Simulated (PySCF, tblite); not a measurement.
# C₃H₃FO₃: deprotonation, part 3 of 4

tblite 0.8.0 and PySCF 2.14.0. Atoms count from 0. Earlier steps stand in the parts before.

## 23. Single point (C3H2FO3−, O=C1OC[C-](F)O1): B97-2/ma-def2-TZVP

Geometry: PBE0-D3(BJ)/ma-def2-SVP.

Job settings and geometry (Å):

```
{"job": {"kind": "sp", "xc": "B97-2", "basis": "ma-def2-TZVP", "grid": 2}, "charge": -1, "multiplicity": 1}
O      2.631517    -0.418519    -0.276937
C      1.442880    -0.232617    -0.181300
O      0.885270     0.989144    -0.185933
C     -0.551626     0.791537    -0.214505
C     -0.802071    -0.630557     0.228110
F     -0.710451    -0.544195     1.676687
O      0.513922    -1.183166    -0.107058
H     -1.025962     1.522630     0.454766
H     -0.881071     0.963363    -1.253802
```

The program printed:

```text
coarse grid: 8848 points
cycle   1  E = -440.8225031728  dE =  1.265e+00  |g| = 1.172e+00  |ddm| = 2.502e+00
cycle   2  E = -440.3829944063  dE =  4.395e-01  |g| = 2.000e+00  |ddm| = 2.212e+00
cycle   3  E = -441.0479998973  dE = -6.650e-01  |g| = 2.791e-01  |ddm| = 1.492e+00
cycle   4  E = -441.0615304174  dE = -1.353e-02  |g| = 1.060e-01  |ddm| = 2.776e-01
cycle   5  E = -441.0633434056  dE = -1.813e-03  |g| = 2.314e-02  |ddm| = 6.777e-02
cycle   6  E = -441.0634469159  dE = -1.035e-04  |g| = 9.294e-03  |ddm| = 2.997e-02
cycle   7  E = -441.0634618911  dE = -1.498e-05  |g| = 2.371e-03  |ddm| = 7.315e-03
cycle   8  E = -441.0634627664  dE = -8.753e-07  |g| = 8.376e-04  |ddm| = 2.381e-03
final grid: 89600 points
cycle   9  E = -441.0703394860  dE = -8.715e-05  |g| = 9.297e-03  |ddm| = 8.511e-02
cycle  10  E = -441.0703216383  dE =  1.785e-05  |g| = 1.389e-02  |ddm| = 1.394e-02
cycle  11  E = -441.0703514913  dE = -2.985e-05  |g| = 1.020e-03  |ddm| = 7.868e-03
cycle  12  E = -441.0703516092  dE = -1.179e-07  |g| = 5.701e-04  |ddm| = 1.014e-03
cycle  13  E = -441.0703516705  dE = -6.124e-08  |g| = 1.377e-04  |ddm| = 5.478e-04
cycle  14  E = -441.0703516737  dE = -3.195e-09  |g| = 4.394e-05  |ddm| = 1.689e-04
converged SCF energy = -441.0703516737
```

Wall time 20 s (1 thread of Arm Neoverse N1, shared host); peak memory 0.69 GiB.

## 24. Single point (C₃H₂FO₃−, O=C1O[CH-][C@H](F)O1): B97-2/ma-def2-TZVP

Geometry: PBE0-D3(BJ)/ma-def2-SVP.

Job settings and geometry (Å):

```
{"job": {"kind": "sp", "xc": "B97-2", "basis": "ma-def2-TZVP", "grid": 2}, "charge": -1, "multiplicity": 1}
O      2.602811    -0.885669     0.038517
C      1.461332    -0.504073    -0.078840
O      0.988497     0.275620    -1.020952
C     -0.458502     0.489771    -0.847739
C     -0.681909    -0.101892     0.466787
F     -0.800164     0.836719     1.552406
O      0.479664    -0.844113     0.795127
H     -0.955239    -0.097892    -1.637559
H     -1.579129    -0.729491     0.585136
```

The program printed:

```text
coarse grid: 8848 points
cycle   1  E = -440.8178957709  dE =  1.362e+00  |g| = 1.187e+00  |ddm| = 2.518e+00
cycle   2  E = -440.3818323732  dE =  4.361e-01  |g| = 1.997e+00  |ddm| = 3.353e+00
cycle   3  E = -441.0530458896  dE = -6.712e-01  |g| = 2.785e-01  |ddm| = 2.191e+00
cycle   4  E = -441.0665733923  dE = -1.353e-02  |g| = 9.990e-02  |ddm| = 4.289e-01
cycle   5  E = -441.0682039091  dE = -1.631e-03  |g| = 2.311e-02  |ddm| = 7.198e-02
cycle   6  E = -441.0682937412  dE = -8.983e-05  |g| = 1.090e-02  |ddm| = 3.310e-02
cycle   7  E = -441.0683131784  dE = -1.944e-05  |g| = 2.699e-03  |ddm| = 9.067e-03
cycle   8  E = -441.0683144677  dE = -1.289e-06  |g| = 6.892e-04  |ddm| = 5.366e-03
final grid: 89600 points
cycle   9  E = -441.0753202504  dE = -8.207e-05  |g| = 9.116e-03  |ddm| = 8.222e-02
cycle  10  E = -441.0753040841  dE =  1.617e-05  |g| = 1.341e-02  |ddm| = 1.665e-02
cycle  11  E = -441.0753315641  dE = -2.748e-05  |g| = 1.007e-03  |ddm| = 1.003e-02
cycle  12  E = -441.0753316823  dE = -1.182e-07  |g| = 5.191e-04  |ddm| = 1.217e-03
cycle  13  E = -441.0753317320  dE = -4.972e-08  |g| = 1.183e-04  |ddm| = 7.512e-04
cycle  14  E = -441.0753317343  dE = -2.279e-09  |g| = 4.347e-05  |ddm| = 1.721e-04
converged SCF energy = -441.0753317343
```

Run time: 20 s. Hardware: 1 thread of Arm Neoverse N1, shared host; peak memory 0.71 GiB.

## 25. Deprotonation: B97-2/ma-def2-TZVP

This step combines the energies above: geometries from PBE0-D3(BJ)/ma-def2-SVP, zero-point and thermal terms from GFN2-xTB.

Job settings and geometry (Å):

```
{"job": {"kind": "ac", "geom": {"xc": "PBE0", "basis": "ma-def2-SVP", "d3": "d3bj", "grid": 1}, "level": {"xc": "B97-2", "basis": "ma-def2-TZVP"}}, "charge": 0, "multiplicity": 1}
O      2.650786    -0.430117     0.174102
C      1.490879    -0.228561     0.069312
O      0.918401     0.935754    -0.281982
C     -0.477504     0.762920    -0.427870
C     -0.732106    -0.569249     0.266250
F     -1.148972    -0.373096     1.551413
O      0.518020    -1.167220     0.273595
H     -1.009504     1.589452     0.059913
H     -0.736794     0.724312    -1.497595
H     -1.456966    -1.233968    -0.223664
```

Output (the driver's rows laid out field by field):

```text
deprotonation site by site, B97-2/ma-def2-TZVP // PBE0-D3(BJ)/ma-def2-SVP

row 1
  formula                 C3H2FO3
  charge                  -1
  multiplicity            1
  smiles                  O=C1OC[C-](F)O1
  kept                    yes
  pieces                  1
  point_group             C1
  atom                    4
  element                 C
  electronic              1617.71
  enthalpy                1587.95
  free_energy             1555.37
  share_gas               0.002486

row 2
  formula                 C3H2FO3
  charge                  -1
  multiplicity            1
  smiles                  O=C1O[CH-][C@H](F)O1
  kept                    yes
  pieces                  1
  point_group             C1
  atom                    3
  element                 C
  electronic              1604.63
  enthalpy                1572.72
  free_energy             1540.51
  share_gas               0.9975
```

Wall time 62 s (1 thread of Arm Neoverse N1, shared host); peak memory 0.71 GiB.

Energy needed to remove a proton (kJ/mol, gas phase, 298 K for the thermal columns):

| site | product | electronic | enthalpy | free energy |
| --- | --- | --- | --- | --- |
| C4 | O=C1OC[C-](F)O1 | 1617.7 | 1588.0 | 1555.4 |
| C3 | O=C1O[CH-][C@H](F)O1 | 1604.6 | 1572.7 | 1540.5 |

## 26. Single point (C3H3FO3): PBE0-D3(BJ)/def2-SVP

Geometry: PBE0-D3(BJ)/ma-def2-SVP.

Settings changed since step 25:

```diff
@@ -1,2 +1,2 @@
-{"job": {"kind": "ac", "geom": {"xc": "PBE0", "basis": "ma-def2-SVP", "d3": "d3bj", "grid": 1}, "level": {"xc": "B97-2", "basis": "ma-def2-TZVP"}}, "charge": 0, "multiplicity": 1}
+{"job": {"kind": "sp", "xc": "PBE0", "basis": "def2-SVP", "d3": "d3bj", "grid": 2}, "charge": 0, "multiplicity": 1}
 O      2.650786    -0.430117     0.174102
```

The program printed:

```text
coarse grid: 9464 points
cycle   1  E = -440.5560180712  dE =  1.503e+00  |g| = 1.108e+00  |ddm| = 3.525e+00
cycle   2  E = -440.0685818393  dE =  4.874e-01  |g| = 1.966e+00  |ddm| = 2.236e+00
cycle   3  E = -440.7665908954  dE = -6.980e-01  |g| = 3.042e-01  |ddm| = 1.594e+00
cycle   4  E = -440.7831072065  dE = -1.652e-02  |g| = 8.470e-02  |ddm| = 2.715e-01
cycle   5  E = -440.7843606848  dE = -1.253e-03  |g| = 1.112e-02  |ddm| = 5.457e-02
cycle   6  E = -440.7843827979  dE = -2.211e-05  |g| = 5.804e-03  |ddm| = 1.247e-02
cycle   7  E = -440.7843886963  dE = -5.898e-06  |g| = 1.577e-03  |ddm| = 4.460e-03
final grid: 94968 points
cycle   8  E = -440.8632010272  dE = -1.414e-05  |g| = 1.300e-02  |ddm| = 2.485e-02
cycle   9  E = -440.8631609342  dE =  4.009e-05  |g| = 1.974e-02  |ddm| = 2.210e-02
cycle  10  E = -440.8632310274  dE = -7.009e-05  |g| = 2.093e-03  |ddm| = 1.391e-02
cycle  11  E = -440.8632318356  dE = -8.082e-07  |g| = 2.238e-04  |ddm| = 1.552e-03
cycle  12  E = -440.8632318435  dE = -7.879e-09  |g| = 9.398e-05  |ddm| = 2.236e-04
converged SCF energy = -440.8632318435
```

It took 5.2 s on 1 thread of Arm Neoverse N1, shared host; peak memory 0.56 GiB.

## 27. Single point (C₃H₂FO₃−, O=C1OC[C-](F)O1): PBE0-D3(BJ)/def2-SVP

Geometry: PBE0-D3(BJ)/ma-def2-SVP.

Job settings and geometry (Å):

```
{"job": {"kind": "sp", "xc": "PBE0", "basis": "def2-SVP", "d3": "d3bj", "grid": 2}, "charge": -1, "multiplicity": 1}
O      2.631517    -0.418519    -0.276937
C      1.442880    -0.232617    -0.181300
O      0.885270     0.989144    -0.185933
C     -0.551626     0.791537    -0.214505
C     -0.802071    -0.630557     0.228110
F     -0.710451    -0.544195     1.676687
O      0.513922    -1.183166    -0.107058
H     -1.025962     1.522630     0.454766
H     -0.881071     0.963363    -1.253802
```

The program printed:

```text
coarse grid: 8848 points
cycle   1  E = -439.9343812605  dE =  1.234e+00  |g| = 1.098e+00  |ddm| = 3.511e+00
cycle   2  E = -439.6008935941  dE =  3.335e-01  |g| = 1.758e+00  |ddm| = 2.229e+00
cycle   3  E = -440.1415466358  dE = -5.407e-01  |g| = 2.593e-01  |ddm| = 1.451e+00
cycle   4  E = -440.1538326301  dE = -1.229e-02  |g| = 8.601e-02  |ddm| = 2.738e-01
cycle   5  E = -440.1551143872  dE = -1.282e-03  |g| = 1.768e-02  |ddm| = 6.920e-02
cycle   6  E = -440.1551839450  dE = -6.956e-05  |g| = 5.288e-03  |ddm| = 2.365e-02
cycle   7  E = -440.1551889420  dE = -4.997e-06  |g| = 2.014e-03  |ddm| = 6.182e-03
final grid: 89600 points
cycle   8  E = -440.2348689446  dE = -1.153e-05  |g| = 1.402e-02  |ddm| = 2.611e-02
cycle   9  E = -440.2348245187  dE =  4.443e-05  |g| = 2.088e-02  |ddm| = 2.572e-02
cycle  10  E = -440.2349058835  dE = -8.136e-05  |g| = 1.458e-03  |ddm| = 1.544e-02
cycle  11  E = -440.2349062727  dE = -3.891e-07  |g| = 2.973e-04  |ddm| = 1.277e-03
cycle  12  E = -440.2349062872  dE = -1.455e-08  |g| = 1.064e-04  |ddm| = 2.957e-04
cycle  13  E = -440.2349062894  dE = -2.185e-09  |g| = 2.972e-05  |ddm| = 1.203e-04
converged SCF energy = -440.2349062894
```

Run time: 5 s. Hardware: 1 thread of Arm Neoverse N1, shared host; peak memory 0.55 GiB.

## 28. Single point (C₃H₂FO₃−, O=C1O[CH-][C@H](F)O1): PBE0-D3(BJ)/def2-SVP

Geometry: PBE0-D3(BJ)/ma-def2-SVP.

Job settings and geometry (Å):

```
{"job": {"kind": "sp", "xc": "PBE0", "basis": "def2-SVP", "d3": "d3bj", "grid": 2}, "charge": -1, "multiplicity": 1}
O      2.602811    -0.885669     0.038517
C      1.461332    -0.504073    -0.078840
O      0.988497     0.275620    -1.020952
C     -0.458502     0.489771    -0.847739
C     -0.681909    -0.101892     0.466787
F     -0.800164     0.836719     1.552406
O      0.479664    -0.844113     0.795127
H     -0.955239    -0.097892    -1.637559
H     -1.579129    -0.729491     0.585136
```

The program printed:

```text
coarse grid: 8848 points
cycle   1  E = -439.9283427803  dE =  1.333e+00  |g| = 1.121e+00  |ddm| = 3.474e+00
cycle   2  E = -439.5876011590  dE =  3.407e-01  |g| = 1.781e+00  |ddm| = 2.247e+00
cycle   3  E = -440.1474917659  dE = -5.599e-01  |g| = 2.635e-01  |ddm| = 1.492e+00
cycle   4  E = -440.1604139330  dE = -1.292e-02  |g| = 8.210e-02  |ddm| = 2.720e-01
cycle   5  E = -440.1615738795  dE = -1.160e-03  |g| = 2.073e-02  |ddm| = 6.675e-02
cycle   6  E = -440.1616548710  dE = -8.099e-05  |g| = 8.144e-03  |ddm| = 2.245e-02
cycle   7  E = -440.1616661268  dE = -1.126e-05  |g| = 2.396e-03  |ddm| = 6.943e-03
cycle   8  E = -440.1616671754  dE = -1.049e-06  |g| = 5.030e-04  |ddm| = 2.483e-03
final grid: 89600 points
cycle   9  E = -440.2412245979  dE = -1.018e-05  |g| = 1.334e-02  |ddm| = 2.362e-02
cycle  10  E = -440.2411887359  dE =  3.586e-05  |g| = 1.927e-02  |ddm| = 2.337e-02
cycle  11  E = -440.2412577159  dE = -6.898e-05  |g| = 1.125e-03  |ddm| = 1.393e-02
cycle  12  E = -440.2412579345  dE = -2.186e-07  |g| = 3.122e-04  |ddm| = 1.016e-03
cycle  13  E = -440.2412579517  dE = -1.723e-08  |g| = 8.309e-05  |ddm| = 2.840e-04
cycle  14  E = -440.2412579531  dE = -1.352e-09  |g| = 2.843e-05  |ddm| = 1.034e-04
converged SCF energy = -440.2412579531
```

Wall time 5.1 s (1 thread of Arm Neoverse N1, shared host); peak memory 0.55 GiB.

## 29. Deprotonation: PBE0-D3(BJ)/def2-SVP

This step combines the energies above: geometries from PBE0-D3(BJ)/ma-def2-SVP, zero-point and thermal terms from GFN2-xTB.

Job settings and geometry (Å):

```
{"job": {"kind": "ac", "geom": {"xc": "PBE0", "basis": "ma-def2-SVP", "d3": "d3bj", "grid": 1}, "level": {"xc": "PBE0", "basis": "def2-SVP", "d3": "d3bj"}}, "charge": 0, "multiplicity": 1}
O      2.650786    -0.430117     0.174102
C      1.490879    -0.228561     0.069312
O      0.918401     0.935754    -0.281982
C     -0.477504     0.762920    -0.427870
C     -0.732106    -0.569249     0.266250
F     -1.148972    -0.373096     1.551413
O      0.518020    -1.167220     0.273595
H     -1.009504     1.589452     0.059913
H     -0.736794     0.724312    -1.497595
H     -1.456966    -1.233968    -0.223664
```

Output (the driver's rows laid out field by field):

```text
deprotonation site by site, PBE0-D3(BJ)/def2-SVP // PBE0-D3(BJ)/ma-def2-SVP

row 1
  formula                 C3H2FO3
  charge                  -1
  multiplicity            1
  smiles                  O=C1OC[C-](F)O1
  kept                    yes
  pieces                  1
  point_group             C1
  atom                    4
  element                 C
  electronic              1649.67
  enthalpy                1619.91
  free_energy             1587.33
  share_gas               0.000583

row 2
  formula                 C3H2FO3
  charge                  -1
  multiplicity            1
  smiles                  O=C1O[CH-][C@H](F)O1
  kept                    yes
  pieces                  1
  point_group             C1
  atom                    3
  element                 C
  electronic              1632.99
  enthalpy                1601.08
  free_energy             1568.87
  share_gas               0.9994
```

Wall time 15 s (1 thread of Arm Neoverse N1, shared host); peak memory 0.55 GiB.

Energy needed to remove a proton (kJ/mol, gas phase, 298 K for the thermal columns):

| site | product | electronic | enthalpy | free energy |
| --- | --- | --- | --- | --- |
| C4 | O=C1OC[C-](F)O1 | 1649.7 | 1619.9 | 1587.3 |
| C3 | O=C1O[CH-][C@H](F)O1 | 1633.0 | 1601.1 | 1568.9 |

## 30. Single point (C₃H₃FO₃): PBE0-D3(BJ)/6-31G*

Geometry: PBE0-D3(BJ)/ma-def2-SVP.

Settings changed since step 29:

```diff
@@ -1,2 +1,2 @@
-{"job": {"kind": "ac", "geom": {"xc": "PBE0", "basis": "ma-def2-SVP", "d3": "d3bj", "grid": 1}, "level": {"xc": "PBE0", "basis": "def2-SVP", "d3": "d3bj"}}, "charge": 0, "multiplicity": 1}
+{"job": {"kind": "sp", "xc": "PBE0", "basis": "6-31G*", "d3": "d3bj", "grid": 2}, "charge": 0, "multiplicity": 1}
 O      2.650786    -0.430117     0.174102
```

The program printed:

```text
coarse grid: 9464 points
cycle   1  E = -441.0043861723  dE =  1.553e+00  |g| = 1.104e+00  |ddm| = 3.299e+00
cycle   2  E = -440.5266275929  dE =  4.778e-01  |g| = 1.955e+00  |ddm| = 2.044e+00
cycle   3  E = -441.2138910311  dE = -6.873e-01  |g| = 2.984e-01  |ddm| = 1.478e+00
cycle   4  E = -441.2299047248  dE = -1.601e-02  |g| = 8.079e-02  |ddm| = 2.592e-01
cycle   5  E = -441.2310405122  dE = -1.136e-03  |g| = 1.258e-02  |ddm| = 5.197e-02
cycle   6  E = -441.2310726769  dE = -3.216e-05  |g| = 5.292e-03  |ddm| = 1.324e-02
cycle   7  E = -441.2310774034  dE = -4.726e-06  |g| = 1.791e-03  |ddm| = 4.075e-03
final grid: 94968 points
cycle   8  E = -441.1855774789  dE = -8.932e-06  |g| = 1.283e-02  |ddm| = 2.008e-02
cycle   9  E = -441.1855364628  dE =  4.102e-05  |g| = 1.979e-02  |ddm| = 2.078e-02
cycle  10  E = -441.1856070208  dE = -7.056e-05  |g| = 2.042e-03  |ddm| = 1.304e-02
cycle  11  E = -441.1856077925  dE = -7.717e-07  |g| = 2.197e-04  |ddm| = 1.465e-03
cycle  12  E = -441.1856077999  dE = -7.449e-09  |g| = 9.984e-05  |ddm| = 2.162e-04
converged SCF energy = -441.1856077999
```

Run time: 4.8 s. Hardware: 1 thread of Arm Neoverse N1, shared host; peak memory 0.54 GiB.

## 31. Single point (C₃H₂FO₃−, O=C1OC[C-](F)O1): PBE0-D3(BJ)/6-31G*

Geometry: PBE0-D3(BJ)/ma-def2-SVP.

Job settings and geometry (Å):

```
{"job": {"kind": "sp", "xc": "PBE0", "basis": "6-31G*", "d3": "d3bj", "grid": 2}, "charge": -1, "multiplicity": 1}
O      2.631517    -0.418519    -0.276937
C      1.442880    -0.232617    -0.181300
O      0.885270     0.989144    -0.185933
C     -0.551626     0.791537    -0.214505
C     -0.802071    -0.630557     0.228110
F     -0.710451    -0.544195     1.676687
O      0.513922    -1.183166    -0.107058
H     -1.025962     1.522630     0.454766
H     -0.881071     0.963363    -1.253802
```

The program printed:

```text
coarse grid: 8848 points
cycle   1  E = -440.3740119459  dE =  1.296e+00  |g| = 1.103e+00  |ddm| = 3.300e+00
cycle   2  E = -440.0561828087  dE =  3.178e-01  |g| = 1.741e+00  |ddm| = 2.002e+00
cycle   3  E = -440.5829428769  dE = -5.268e-01  |g| = 2.524e-01  |ddm| = 1.331e+00
cycle   4  E = -440.5946825791  dE = -1.174e-02  |g| = 8.319e-02  |ddm| = 2.503e-01
cycle   5  E = -440.5958800494  dE = -1.197e-03  |g| = 1.881e-02  |ddm| = 6.394e-02
cycle   6  E = -440.5959570420  dE = -7.699e-05  |g| = 4.908e-03  |ddm| = 2.120e-02
cycle   7  E = -440.5959612045  dE = -4.163e-06  |g| = 2.099e-03  |ddm| = 5.256e-03
final grid: 89600 points
cycle   8  E = -440.5513815994  dE = -7.211e-06  |g| = 1.378e-02  |ddm| = 2.177e-02
cycle   9  E = -440.5513373383  dE =  4.426e-05  |g| = 2.074e-02  |ddm| = 2.388e-02
cycle  10  E = -440.5514177791  dE = -8.044e-05  |g| = 1.425e-03  |ddm| = 1.441e-02
cycle  11  E = -440.5514181573  dE = -3.782e-07  |g| = 2.728e-04  |ddm| = 1.166e-03
cycle  12  E = -440.5514181698  dE = -1.243e-08  |g| = 9.976e-05  |ddm| = 2.703e-04
cycle  13  E = -440.5514181717  dE = -1.939e-09  |g| = 2.838e-05  |ddm| = 1.110e-04
converged SCF energy = -440.5514181717
```

It took 4.8 s on 1 thread of Arm Neoverse N1, shared host; peak memory 0.54 GiB.

## 32. Single point (C₃H₂FO₃−, O=C1O[CH-][C@H](F)O1): PBE0-D3(BJ)/6-31G*

Geometry: PBE0-D3(BJ)/ma-def2-SVP.

Job settings and geometry (Å):

```
{"job": {"kind": "sp", "xc": "PBE0", "basis": "6-31G*", "d3": "d3bj", "grid": 2}, "charge": -1, "multiplicity": 1}
O      2.602811    -0.885669     0.038517
C      1.461332    -0.504073    -0.078840
O      0.988497     0.275620    -1.020952
C     -0.458502     0.489771    -0.847739
C     -0.681909    -0.101892     0.466787
F     -0.800164     0.836719     1.552406
O      0.479664    -0.844113     0.795127
H     -0.955239    -0.097892    -1.637559
H     -1.579129    -0.729491     0.585136
```

The program printed:

```text
coarse grid: 8848 points
cycle   1  E = -440.3665806892  dE =  1.396e+00  |g| = 1.125e+00  |ddm| = 3.281e+00
cycle   2  E = -440.0409961545  dE =  3.256e-01  |g| = 1.764e+00  |ddm| = 2.024e+00
cycle   3  E = -440.5874005449  dE = -5.464e-01  |g| = 2.561e-01  |ddm| = 1.334e+00
cycle   4  E = -440.5997177173  dE = -1.232e-02  |g| = 7.905e-02  |ddm| = 2.564e-01
cycle   5  E = -440.6007862456  dE = -1.069e-03  |g| = 2.116e-02  |ddm| = 6.262e-02
cycle   6  E = -440.6008725584  dE = -8.631e-05  |g| = 7.662e-03  |ddm| = 2.211e-02
cycle   7  E = -440.6008824689  dE = -9.911e-06  |g| = 2.413e-03  |ddm| = 6.423e-03
final grid: 89600 points
cycle   8  E = -440.5561784946  dE = -5.475e-06  |g| = 1.307e-02  |ddm| = 1.985e-02
cycle   9  E = -440.5561383460  dE =  4.015e-05  |g| = 1.980e-02  |ddm| = 2.197e-02
cycle  10  E = -440.5562098084  dE = -7.146e-05  |g| = 1.405e-03  |ddm| = 1.339e-02
cycle  11  E = -440.5562101726  dE = -3.642e-07  |g| = 2.346e-04  |ddm| = 1.131e-03
cycle  12  E = -440.5562101823  dE = -9.655e-09  |g| = 7.359e-05  |ddm| = 2.253e-04
converged SCF energy = -440.5562101823
```

Wall time 4.3 s (1 thread of Arm Neoverse N1, shared host); peak memory 0.54 GiB.

## 33. Deprotonation: PBE0-D3(BJ)/6-31G*

This step combines the energies above: geometries from PBE0-D3(BJ)/ma-def2-SVP, zero-point and thermal terms from GFN2-xTB.

Job settings and geometry (Å):

```
{"job": {"kind": "ac", "geom": {"xc": "PBE0", "basis": "ma-def2-SVP", "d3": "d3bj", "grid": 1}, "level": {"xc": "PBE0", "basis": "6-31G*", "d3": "d3bj"}}, "charge": 0, "multiplicity": 1}
O      2.650786    -0.430117     0.174102
C      1.490879    -0.228561     0.069312
O      0.918401     0.935754    -0.281982
C     -0.477504     0.762920    -0.427870
C     -0.732106    -0.569249     0.266250
F     -1.148972    -0.373096     1.551413
O      0.518020    -1.167220     0.273595
H     -1.009504     1.589452     0.059913
H     -0.736794     0.724312    -1.497595
H     -1.456966    -1.233968    -0.223664
```

Output (the driver's rows laid out field by field):

```text
deprotonation site by site, PBE0-D3(BJ)/6-31G* // PBE0-D3(BJ)/ma-def2-SVP

row 1
  formula                 C3H2FO3
  charge                  -1
  multiplicity            1
  smiles                  O=C1OC[C-](F)O1
  kept                    yes
  pieces                  1
  point_group             C1
  atom                    4
  element                 C
  electronic              1665.06
  enthalpy                1635.31
  free_energy             1602.73
  share_gas               0.003028

row 2
  formula                 C3H2FO3
  charge                  -1
  multiplicity            1
  smiles                  O=C1O[CH-][C@H](F)O1
  kept                    yes
  pieces                  1
  point_group             C1
  atom                    3
  element                 C
  electronic              1652.48
  enthalpy                1620.57
  free_energy             1588.36
  share_gas               0.997
```

Wall time 14 s (1 thread of Arm Neoverse N1, shared host); peak memory 0.54 GiB.

Energy needed to remove a proton (kJ/mol, gas phase, 298 K for the thermal columns):

| site | product | electronic | enthalpy | free energy |
| --- | --- | --- | --- | --- |
| C4 | O=C1OC[C-](F)O1 | 1665.1 | 1635.3 | 1602.7 |
| C3 | O=C1O[CH-][C@H](F)O1 | 1652.5 | 1620.6 | 1588.4 |

[end of part 3 of 4]
